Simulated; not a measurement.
# PdS2: from a guess to a relaxed structure, part 2 of 3

The task: take a trial cell of PdS2 to zero force and stress.

DFT PBE, scalar-relativistic, plane waves, PAW. The steps go on from the part before.

## (5) Spin check on a coarse mesh

Contents of input.yaml:

```yaml
crystal:
  lattice:
    - [-2.8521406956, 2.8521406956, 3.1239607887]
    - [2.8521406956, -2.8521406956, 3.1239607887]
    - [2.8521406956, 2.8521406956, -3.1239607887]
  atoms:
    - { symbol: Pd, position: [0.0, 0.0, 0.0], spin: 1.0 }
    - { symbol: S, position: [0.3442027631, 0.3442027631, 0.0] }
    - { symbol: S, position: [0.6557972369, 0.6557972369, 0.0] }
basis:
  ecutwfc: 420
kpoints:
  mp_grid: { grid: [4, 4, 4] }
hamiltonian:
  xc: pbe
scf:
  occupations: { method: gaussian, width: 0.1 }
  lower_state_search: "off"
output:
  forces: true
  stress: true
  eigenvalues: true
  populations: true
magnetization:
  spin_polarized: true
```

Launch:

```bash
$ dft run input.yaml --threads 1 --pin off --max-ram 2560MiB --backend cpu --events-out ev --progress --plain --runs-dir out
```

Log, cut to the lines that bear on the results:

```text
[...]
SCF converged after 16 iterations
Magnetization: 0.0000 μB (15.0000 up, 15.0000 down)
Absolute magnetization: 0.0000 μB (∫|ρ↑−ρ↓|, with the PAW one-centre terms)
Spin contamination: 0.0000 ħ² per cell (⟨S²⟩ above its minimum at these occupations)
Per-site moments (μB) at R_I (Å): [(-5.082041187007719e-8, 0.8871026466114409), (4.2514808521181256e-7, 0.803062357454618), (4.251480852136257e-7, 0.803062357454618)]
[...]
--- Band table (eV; the first three rows and the last of 26) ---
  k-point 0 ↑: bands = ["-81.0607", "-47.4120", "-46.5788", "-46.5788", "-12.9167", "-7.8281", "-4.8194", "-0.7524", "-0.7524", "-0.6235", "-0.6235", "1.1579", "1.1627", "1.2473", "3.7208", "3.7208", "6.1867", "7.6168", "8.2471", "8.2471"]
[...]
--- Löwdin populations: 3 sites ---
  site symbol       q [e]    m [muB]
     0     Pd     17.2956     0.0000
     1      S      6.1622     0.0000
     2      S      6.1622     0.0000
  spilling = 0.012663 (of n_electrons = 30.000000)
```

It took 4.9 s on 1 thread of Arm Neoverse V2, shared host; peak memory 0.35 GiB.

By site:

| atom | Löwdin electrons |
| --- | --- |
| Pd1 | 17.30 |
| S2 | 6.16 |
| S3 | 6.16 |

The Löwdin counts miss 0.38 of the 30 electrons, which the atomic orbitals do not span, so they are no charges.

The same cell is solved with trial moments on Pd. The largest site moment that stays is 0.00 μB and the cell's total 0.00 μB. The workflow keeps spin only above 0.25 μB on a site, so the next run goes without spin.

(Continued in part 3 of 3.)
